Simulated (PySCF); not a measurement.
**H2Te (hydrogen telluride): PBE0/def2-TZVPPD (core potential)**

What is the energy change on altering one bond length of H2Te (hydrogen telluride) at PBE0/def2-TZVPPD (core potential)? The job is set up through a Python script.

The results are computed with PySCF 2.14.0.

2 further runs of the same task are left out: 2 set aside as unsound or not needed.

## 1. The structure to begin with

The species is H2Te (3 atoms), meant as a singlet with charge 0. As SMILES, `[TeH2]`. Geometry: relaxed at PBE0-D4/def2-TZVP.

Bond lengths: Te1–H2 1.656 Å, Te1–H3 1.656 Å. Angles: H2–Te1–H3 90.4°.

## 2. A single-point energy at PBE0/def2-TZVPPD (core potential)

The input, calc.py:

```python
from pyscf import gto, dft

mol = gto.M(
    atom='''
Te     0.579000    -0.464000     0.259000
H      0.251700     1.159200     0.266100
H     -0.841600    -0.760100    -0.538300
''',
    verbose=3,
    spin=0,
    ecp={'Te': 'def2-svp'},
    max_memory=1860,
    basis='def2-tzvppd',
    charge=0,
)

mf = dft.RKS(mol, xc='pbe0')
mf.conv_tol = 1e-10
mf.grids.level = 5
mf.kernel()
if not mf.converged:
    mf = mf.newton().run(mf.mo_coeff, mf.mo_occ)

e_final = mf.e_tot
print(f'total energy: {e_final:.8f} hartree')
```

Run with:

```
$ OMP_NUM_THREADS=1 python calc.py
```

Log:

```text
converged SCF energy = -269.219396423662
total energy: -269.21939642 hartree
```

Run time: 15 s. Hardware: 1 thread of Intel Xeon at 2.50GHz (Skylake/Cascade Lake), shared host; peak memory 0.43 GiB.

## 3. The distorted shape at the same level

The input, job.py:

```python
from pyscf import gto, dft

mol = gto.Mole()
mol.atom = [
    ('Te', (0.742645, -1.275574, 0.255450)),
    ('H', (0.251700, 1.159200, 0.266100)),
    ('H', (-0.677955, -1.571674, -0.541850)),
]
mol.verbose = 4
mol.max_memory = 1860
mol.charge = 0
mol.basis = 'def2-tzvppd'
mol.ecp = {'Te': 'def2-svp'}
mol.build()

mf = dft.RKS(mol)
mf.xc = 'pbe0'
mf.conv_tol = 1e-10
mf.grids.level = 5
mf.kernel()
if not mf.converged:
    mf = mf.newton().run(mf.mo_coeff, mf.mo_occ)

e_tot = mf.e_tot
print('E = %.10f Eh' % e_tot)
```

Run with:

```
$ OMP_NUM_THREADS=1 python job.py
```

Log:

```text
PySCF version 2.14.0

[INPUT] num. atoms = 3
[INPUT] num. electrons = 26
[INPUT] charge = 0
[INPUT] spin (= nelec alpha-beta = 2S) = 0
[INPUT] symmetry False subgroup None
[INPUT] Mole.unit = angstrom
[INPUT] Symbol           X                Y                Z      unit          X                Y                Z       unit  Magmom
[INPUT]  1 Te     0.742645000000  -1.275574000000   0.255450000000 AA    1.403395657778  -2.410485511616   0.482730538520 Bohr   0.0
[INPUT]  2 H      0.251700000000   1.159200000000   0.266100000000 AA    0.475644065553   2.190570523596   0.502856121747 Bohr   0.0
[INPUT]  3 H     -0.677955000000  -1.571674000000  -0.541850000000 AA   -1.281149274780  -2.970033417100  -1.023948100596 Bohr   0.0

nuclear repulsion = 12.9603252563302
number of shells = 33
number of NR pGTOs = 139
number of NR cGTOs = 93
basis = def2-tzvppd
ecp = {'Te': 'def2-svp'}

[... 56 lines left out ...]
converged SCF energy = -269.140382190202
E = -269.1403821902 Eh
```

It took 18 s on 1 thread of Intel Xeon at 2.50GHz (Skylake/Cascade Lake), shared host; peak memory 0.43 GiB.

## 4. Outcome

At PBE0/def2-TZVPPD (core potential):

```
                                                          quantity          value
                                         first shape: total energy  -269.21940 Eh
                                        first shape: dipole moment         0.18 D
                                          first shape: HOMO energy       -6.59 eV
                                          first shape: LUMO energy       -0.77 eV
                                        first shape: HOMO–LUMO gap        5.82 eV
                                     distorted shape: total energy  -269.14038 Eh
                                    distorted shape: dipole moment         0.55 D
                                      distorted shape: HOMO energy       -6.70 eV
                                      distorted shape: LUMO energy       -3.58 eV
                                    distorted shape: HOMO–LUMO gap        3.12 eV
energy change with the Te1–H2 bond stretched from 1.656 to 2.484 Å       2.150 eV
```

**Reading.** One bond (distorted shape) is far stretched, which a spin-restricted single reference describes badly; a broken-symmetry solution may lie lower. With the Te1–H2 bond stretched from 1.656 to 2.484 Å the energy rises by 2.15 eV (50 kcal/mol). A restricted reference can't describe the breaking bond well at this length.
